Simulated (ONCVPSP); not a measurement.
# Cu: generating and testing an ONCV potential

Aim: build the potential from the settings below, then test how well it stands in for the atom: other configurations, scattering, ghost states and the plane-wave cutoff that it needs.

Method: ONCVPSP 4.0.1, LDA (Perdew-Wang 92), scalar-relativistic.

### 1 Starting point

Typed settings, in words:

```
element                 : copper (Cu, Z = 29)
type                    : optimised norm-conserving Vanderbilt (ONCV)
frozen core             : [Ne] 3s2
valence charge          : 17
reference configuration : 3p6 3d10 4s1
partial waves           : 4s: rc 2.40 bohr, ncon 4, nbas 7, qcut 3.3 1/bohr, 2 projectors, debl 0.7 Ha; 3p: rc 0.70 bohr, ncon 4, nbas 7, qcut 13 1/bohr, 2 projectors, debl 1.1 Ha; 3d: rc 1.30 bohr, ncon 3, nbas 8, qcut 11 1/bohr, 2 projectors, debl 1.8 Ha
local potential         : polynomial inside 0.65 bohr (lpopt 2, dvloc0 3 Ha)
core correction         : Teter function, fcfact 2.75, rcfact 1.4
```

The nodes and maxima of the atom's own shells, from an earlier all-electron run, set the scale for the radii.

All-electron outer shells of the reference configuration (LDA (PZ), scalar-relativistic, ld1.x):

| shell | level (eV) | outermost node (bohr) | outermost maximum (bohr) |
| --- | --- | --- | --- |
| 3s | -114.15 | 0.29 | 0.61 |
| 3p | -72.03 | 0.26 | 0.62 |
| 3d | -5.32 | – | 0.60 |
| 4s | -4.87 | 0.89 | 2.24 |
| 4p | -0.79 | 0.98 | 3.52 |

### 2 The generation run

Contents of Cu.dat:

```
# ATOM AND REFERENCE CONFIGURATION
# atsym  z   nc   nv     iexc    psfile
  Cu 29.00    4    3  -001012      upf
#
#   n    l    f
    1    0    2.00
    2    0    2.00
    2    1    6.00
    3    0    2.00
    3    1    6.00
    3    2   10.00
    4    0    1.00
#
# PSEUDOPOTENTIAL AND OPTIMIZATION
# lmax
    2
#
#   l,   rc,      ep,       ncon, nbas, qcut
    0    2.40    0.00    4    7    3.30
    1    0.70    0.00    4    7   13.00
    2    1.30    0.00    3    8   11.00
#
# LOCAL POTENTIAL
# lloc, lpopt,  rc(5),   dvloc0
    4    2    0.65    3.00
#
# VANDERBILT-KLEINMAN-BYLANDER PROJECTORs
# l, nproj, debl
    0    2    0.70
    1    2    1.10
    2    2    1.80
#
# MODEL CORE CHARGE
# icmod, fcfact, rcfact
    3    2.75    1.40
#
# LOG DERIVATIVE ANALYSIS
# epsh1, epsh2, depsh
   -4.00    5.00    0.02
#
# OUTPUT GRID
# rlmax, drl
    6.00    0.01
#
# TEST CONFIGURATIONS
# ncnf
    4
# nvcnf
#   n    l    f
    3
    3    1    6.00
    3    2   10.00
    4    0    0.00
#
    3
    3    1    6.00
    3    2    9.00
    4    0    0.00
#
    3
    3    1    6.00
    3    2    8.00
    4    0    0.00
#
    3
    3    1    5.00
    3    2   10.00
    4    0    1.00
#
```

Launch:

```bash
$ oncvpsp.x < Cu.dat > Cu.out
```

What the program wrote to Cu.out (without the consistency checks and plot data):

```text
ONCVPSP  (Optimized Norm-Conservinng Vanderbilt PSeudopotential)
scalar-relativistic version 4.0.1

#   n    l    f        energy (Ha)
    1    0    2.00    -3.2461996E+02
    2    0    2.00    -3.8968717E+01
    2    1    6.00    -3.3678021E+01
    3    0    2.00    -4.1949477E+00
    3    1    6.00    -2.6471307E+00
    3    2   10.00    -1.9566612E-01
    4    0    1.00    -1.7853985E-01

Reference configufation results
  iterations    39
  all-electron total energy (Ha)   -1.65226354D+03

Begin loop to  construct optimized pseudo wave functions
and semi-local pseudopoentials for all angular momenta

   Wellstate for l =  0  n =  5
     eigenvalue =   0.5215
     asymptotic potential =   1.0215
     half-point radius =  4.8453

Calculating optimized projector #   1

 for l=   0

    Fraction of norm inside rc  0.391937
    Optimizing pswf for qcut=   3.30 a_B^-1,  ecut=   5.43 Ha
    Residual kinetic energy error=  2.94D-04 Ha

    Energy error per electron        Cutoff
         Ha          eV             Ha
         0.01000     0.27211        2.62
         0.00100     0.02721        4.56
         0.00010     0.00272        9.85
         0.00001     0.00027       20.10

Calculating optimized projector #   2

 for l=   0

    Fraction of norm inside rc  0.238335
    Optimizing pswf for qcut=   3.30 a_B^-1,  ecut=   5.43 Ha
    Residual kinetic energy error=  8.01D-04 Ha

    Energy error per electron        Cutoff
         Ha          eV             Ha
         0.01000     0.27211        3.51
         0.00100     0.02721        5.30
         0.00010     0.00272       10.70
         0.00001     0.00027       19.80

WARNING wellstate: negative energy specified for n= 4 l=  1
WARNING scattering state with energy  0.25000000
WARNING will be used for the first projector

   Wellstate for l =  1  n =  4
     eigenvalue =   0.2500
     asymptotic potential =   0.7500
     half-point radius =  3.5573

Calculating optimized projector #   1

 for l=   1

    Fraction of norm inside rc  0.486956
    Optimizing pswf for qcut=  12.98 a_B^-1,  ecut=  84.20 Ha
    Residual kinetic energy error=  9.11D-04 Ha

    Energy error per electron        Cutoff
         Ha          eV             Ha
         0.01000     0.27211       35.38
         0.00100     0.02721       82.86
         0.00010     0.00272      252.42
         0.00001     0.00027      306.43

Calculating optimized projector #   2

 for l=   1

    Fraction of norm inside rc  0.028648
    Optimizing pswf for qcut=  12.98 a_B^-1,  ecut=  84.20 Ha
    Residual kinetic energy error=  7.50D-05 Ha

    Energy error per electron        Cutoff
         Ha          eV             Ha
         0.01000     0.27211       24.47
         0.00100     0.02721       35.28
         0.00010     0.00272       80.06
         0.00001     0.00027      330.53

   Wellstate for l =  2  n =  5
     eigenvalue =   1.6043
     asymptotic potential =   2.1043
     half-point radius =  4.0970

Calculating optimized projector #   1

 for l=   2

    Fraction of norm inside rc  0.748753
    Optimizing pswf for qcut=  11.01 a_B^-1,  ecut=  60.61 Ha
    Residual kinetic energy error=  2.95D-05 Ha

    Energy error per electron        Cutoff
         Ha          eV             Ha
         0.01000     0.27211       43.66
         0.00100     0.02721       50.78
         0.00010     0.00272       57.14
         0.00001     0.00027      165.85

Calculating optimized projector #   2

 for l=   2

    Fraction of norm inside rc  0.058780
    Optimizing pswf for qcut=  11.01 a_B^-1,  ecut=  60.61 Ha
    Residual kinetic energy error=  2.20D-05 Ha

    Energy error per electron        Cutoff
         Ha          eV             Ha
         0.01000     0.27211       40.37
         0.00100     0.02721       49.55
         0.00010     0.00272       56.53
         0.00001     0.00027       73.42

Construct Vanderbilt / Kleinmman-Bylander projectors

B matrix Hermiticity error, ll=   0
   1   2    2.6287E-05

  Orthonormal projector coefficients  8.0144E+00  5.0040E-01

B matrix Hermiticity error, ll=   1
   1   2    3.5788E-04

  Orthonormal projector coefficients  1.0682E+01  1.8285E+00

B matrix Hermiticity error, ll=   2
   1   2   -1.7438E-04

  Orthonormal projector coefficients -6.9664E+00 -2.8372E+00

Model core correction analysis
  based on d2Exc/dn_idn_j

d2excae - all-electron derivatives

   -3.698857D-02   -2.694409D-02   -2.188155D-03
   -2.694427D-02   -2.406293D-02   -7.434485D-03
   -2.188100D-03   -7.431552D-03   -3.348891D-02

d2excps - pseudofunction derivatives with no core correction

   -4.503285D-02   -3.195058D-02   -2.022112D-03
   -3.195090D-02   -2.779823D-02   -7.553665D-03
   -2.022057D-03   -7.550745D-03   -3.345317D-02

rms 2nd derivative error    3.784165E-03

rmatch, rhocmatch    0.3851   49.9647

Teter function model core charge with specified parameters

d2excps - pseudofunction derivatives with core correction

   -4.138437D-02   -3.068139D-02   -2.004368D-03
   -3.068159D-02   -2.727675D-02   -7.547533D-03
   -2.004311D-03   -7.544612D-03   -3.345306D-02

rms 2nd derivative error    2.531601E-03

Pseudoatom total energy -145.485723

Diagnostic tests using Vanderbilt-Kleinman-Bylander pseudopotentials
  1 or more projectors used as specified by nproj input data

   l    rcore       rmatch      e in        delta e   norm test  slope test

   0   2.4020046   2.4749346  -0.1785398  -0.0000005   1.0000178   1.0000278
   0   2.4020046   2.4749346   0.5214601   0.0000003   1.0000824   1.0000824

   1   0.7004704   0.7217382  -2.6471307  -0.0000693   1.0002304   1.0003740
   1   0.7004704   0.7217382   0.2500000   0.0001235   1.0005461   1.0005461

   2   1.3049077   1.3445275  -0.1956661  -0.0000798   1.0000754   0.9999621
   2   1.3049077   1.3445275   1.6043339  -0.0000280   1.0003481   1.0003481

 Testing for bound ghosts
   n   l    E NL Schr. Eq   E Basis Diag.   E Cutoff

       0                       -3.144203     32.38  WARNING - GHOST(-)
   1   0       -0.178540       -0.174962     32.38

   2   1       -2.647200       -2.628837    451.15

   3   2       -0.195746       -0.189440    202.35

 Testing for highly-localized positive-energy ghosts
       l    <radius>/rc     E Basis Diag.   E Cutoff

Test configuration 0

   n   l     f        eae           eps        diff
   1   0  2.0000 -324.61996195
   2   0  2.0000  -38.96871653
   2   1  6.0000  -33.67802090
   3   0  2.0000   -4.19494765
   3   1  6.0000   -2.64713068   -2.64719993   -6.93D-05
   3   2 10.0000   -0.19566612   -0.19574591   -7.98D-05
   4   0  1.0000   -0.17853985   -0.17854033   -4.86D-07

    Total energies and differences
      AE_ref= -1.65226354D+03  AE_tst= -1.65226354D+03  dif=  0.00D+00
      PS_ref= -1.45485723D+02  PS_tst= -1.45485723D+02  dif=  2.44D-12
      PSP excitation error= -2.44D-12

Test configuration 1

   n   l     f        eae           eps        diff
   1   0  2.0000 -324.93950587
   2   0  2.0000  -39.27851046
   2   1  6.0000  -33.98869132
   3   0  2.0000   -4.51415194
   3   1  6.0000   -2.96742625   -2.96528169    2.14D-03
   3   2 10.0000   -0.51474213   -0.51492545   -1.83D-04

    Total energies and differences
      AE_ref= -1.65226354D+03  AE_tst= -1.65195377D+03  dif=  3.10D-01
      PS_ref= -1.45485723D+02  PS_tst= -1.45175792D+02  dif=  3.10D-01
      PSP excitation error= -1.69D-04

Test configuration 2

   n   l     f        eae           eps        diff
   1   0  2.0000 -325.56606652
   2   0  2.0000  -39.91728589
   2   1  6.0000  -34.62600406
   3   0  2.0000   -5.13741963
   3   1  6.0000   -3.58579148   -3.58445709    1.33D-03
   3   2  9.0000   -1.10195248   -1.10104244    9.10D-04

    Total energies and differences
      AE_ref= -1.65226354D+03  AE_tst= -1.65115671D+03  dif=  1.11D+00
      PS_ref= -1.45485723D+02  PS_tst= -1.44378844D+02  dif=  1.11D+00
      PSP excitation error= -4.99D-05

Test configuration 3

psatom: WARNING lschvkbb convergence error n,l,iter=   3   2   3
ea(ii),et,emin,emax -1.957459E-01 -2.153205E-01 -2.153205E-01 -2.153205E-01
run_config: WARNING for fully non-local PS atom, stg. 1
 WARNING no output for configuration 4

Test configuration 4

   n   l     f        eae           eps        diff
   1   0  2.0000 -325.36473794
   2   0  2.0000  -39.58919662
   2   1  6.0000  -34.31291538
   3   0  2.0000   -4.77724639
   3   1  5.0000   -3.22458660   -3.23493883   -1.04D-02
   3   2 10.0000   -0.73536438   -0.73809947   -2.74D-03
   4   0  1.0000   -0.51546968   -0.51308315    2.39D-03

    Total energies and differences
      AE_ref= -1.65226354D+03  AE_tst= -1.64934312D+03  dif=  2.92D+00
      PS_ref= -1.45485723D+02  PS_tst= -1.42559510D+02  dif=  2.93D+00
      PSP excitation error= -5.80D-03
```

It took 2.7 s on 1 thread, shared host.

The projector energies used in the p channel were -2.647, 0.250 Ha; the program set a typed value aside.

Partial waves on a coarse radial grid (AE all-electron, PS pseudo):

```tsv
r (bohr)	4s AE	4s PS	3d AE	3d PS
0.120	0.1272	0.0137	0.1523	0.0245
0.240	0.0736	0.0297	0.5048	0.1703
0.360	-0.1346	0.0501	0.7869	0.4572
0.480	-0.2471	0.0759	0.9321	0.7882
0.600	-0.2424	0.1077	0.9703	1.0288
0.720	-0.1631	0.1453	0.9450	1.1032
0.840	-0.0500	0.1881	0.8887	1.0343
0.960	0.0709	0.2353	0.8203	0.9021
1.080	0.1855	0.2860	0.7497	0.7766
1.200	0.2874	0.3391	0.6817	0.6847
1.320	0.3741	0.3930	0.6186	0.6185
1.440	0.4455	0.4457	0.5609	0.5609
1.560	0.5026	0.4948	0.5088	0.5087
1.680	0.5468	0.5379	0.4618	0.4617
1.800	0.5796	0.5729	0.4196	0.4196
1.920	0.6026	0.5989	0.3818	0.3817
2.040	0.6172	0.6157	0.3478	0.3477
2.160	0.6247	0.6244	0.3172	0.3171
2.280	0.6264	0.6263	0.2896	0.2895
2.400	0.6230	0.6230	0.2647	0.2647
2.520	0.6157	0.6157	0.2422	0.2422
2.640	0.6050	0.6050	0.2218	0.2218
2.760	0.5917	0.5917	0.2033	0.2033
2.880	0.5762	0.5762	0.1865	0.1865
3.000	0.5591	0.5591	0.1712	0.1712
3.120	0.5408	0.5408	0.1573	0.1573
```

Densities times 4π (e/bohr³); a dash where the program caps the true core:

```tsv
r (bohr)	pseudo valence	true core	model core
0.120	5.624	–	117.4
0.360	45.04	71.65	31.31
0.600	55.02	10.57	1.342
0.840	24.7	3.259	0.001181
1.080	7.992	0.7842	2.238e-06
1.320	3.036	0.1722	4.964e-06
1.560	1.368	0.03677	2.839e-06
1.800	0.7001	0.007797	0
2.040	0.3969	0.001663	0
2.280	0.241	0.000357	0
2.520	0.1532	7.718e-05	0
2.760	0.1006	1.682e-05	0
3.000	0.0674	3.735e-06	0
```

### 3 Transferability, from the output's test configurations

1 test gave no usable energy difference (3p6 3d8 4s0).

Excitation and ionisation energies from 3p6 3d10 4s1, with the error of the potential.

```csv
valence configuration,charge,ΔE all-electron (eV),error AE − PS (meV)
3p6 3d10 4s0,+1,8.429,-4.6
3p6 3d9 4s0,+2,30.118,-1.4
3p5 3d10 4s1,+1,79.468,-158
```

### 4 Does it scatter like the atom?

Taken from the files of the generation run. The phase is arctan(r·R′/R) of the radial function R, unwrapped, with energies in Ha. A pole is an energy at which the radial function vanishes at the test radius. The pseudo phase is shifted by a multiple of π to meet the all-electron one at the reference energy. Levels narrower than the energy grid can be missing from the poles. Where the grid stepped over a known ghost or core level, its pole and its step of π were put in at the level's energy. The last column is the largest difference on the grid between −0.5 and +0.5 Ha.

```tsv
channel	radius (bohr)	reference (Ha)	poles AE	poles PS	window around the reference with phases within 0.05 rad (Ha)	largest difference near zero (rad)
s	2.43	-0.18	0.83	-3.14, 0.83, 4.94	-3.1 to 2.4	0.000
p	0.71	-2.65	none	none	the whole range	0.000
d	1.32	-0.20	0.61	0.61	the whole range	0.000
```

Phases (rad) along the scan:

```tsv
E (Ha)	d AE	d PS	p AE	p PS
-3.98	1.211	1.211	-0.724	-0.724
-3.50	1.176	1.176	-0.826	-0.826
-3.02	1.129	1.129	-0.915	-0.915
-2.54	1.063	1.063	-0.992	-0.992
-2.06	0.959	0.959	-1.059	-1.059
-1.58	0.769	0.769	-1.117	-1.117
-1.10	0.347	0.347	-1.167	-1.167
-0.62	-0.510	-0.510	-1.211	-1.211
-0.14	-1.174	-1.174	-1.250	-1.250
0.34	-1.471	-1.471	-1.285	-1.285
0.82	-1.636	-1.636	-1.316	-1.316
1.30	-1.759	-1.759	-1.344	-1.344
1.78	-1.877	-1.877	-1.370	-1.370
2.26	-2.017	-2.017	-1.393	-1.393
2.74	-2.214	-2.214	-1.414	-1.414
3.22	-2.533	-2.532	-1.434	-1.434
3.70	-3.039	-3.034	-1.452	-1.452
4.18	-3.594	-3.588	-1.469	-1.469
4.66	-3.975	-3.969	-1.485	-1.485
```

### 5 Convergence and ghost test

Read off the output, the cutoffs (Ha) at which the residual kinetic energy of the hardest occupied pseudo-wave falls to 1 and 0.1 mHa per electron: 83 Ha and 252 Ha.

The program's own ghost test: GHOST(-) flagged for s at -85.6 eV; no localised positive-energy state flagged.

Cutoff (Ha) at which the first wave of each channel reaches a given error (Ha per electron):

```tsv
error	s	p	d
1.0e-02	2.6	35.4	43.7
3.2e-03	3.6	67.7	47.5
1.0e-03	4.6	82.9	50.8
3.2e-04	5.6	146.1	53.8
1.0e-04	9.8	252.4	57.1
3.2e-05	17.9	283.7	60.4
1.0e-05	20.1	306.4	165.8
```

### 6 What came out

| quantity | value |
| --- | --- |
| cutoffs for 1 and 0.1 mHa per electron, occupied waves | 83 Ha and 252 Ha |
| bound ghosts | s at -85.56 eV |
| GHOST(+) flags | none at low energy |
| largest test error (AE − PS) | -158 meV, for 3p5 3d10 4s1 (1 test unsolved) |
| largest phase difference near zero energy, channels read | 0.000 rad |
| rms error of d²Exc/dn², without and with the model core | 3.78 and 2.53 mHa |
| projector energies reset by the program | p: -2.647, 0.250 Ha |

It has a bound ghost (s), a state that the atom doesn't have, and that rules the file out. The worst unpolarised test, 3p5 3d10 4s1, is off by 158 meV on 79.5 eV; by total energies transferability rates as fair for so large an energy. That test lies far up in energy; among those under 40 eV, nearer to bonding, the largest error is 4.6 meV. Of the tests 1 gave no usable energy difference, which is a warning in itself. It counts as very hard, with 83 Ha needed at the looser tolerance. The tighter tolerance needs 252 Ha, and converged work needs a cutoff nearer that. At the looser tolerance the 3p wave is the slowest; 3d needs 51 Ha. Near zero energy the phases of the channels with partial waves agree within 0.001 rad. The pseudo curves have a pole with no partner nearby in the atom's: s at -3.14 Ha.
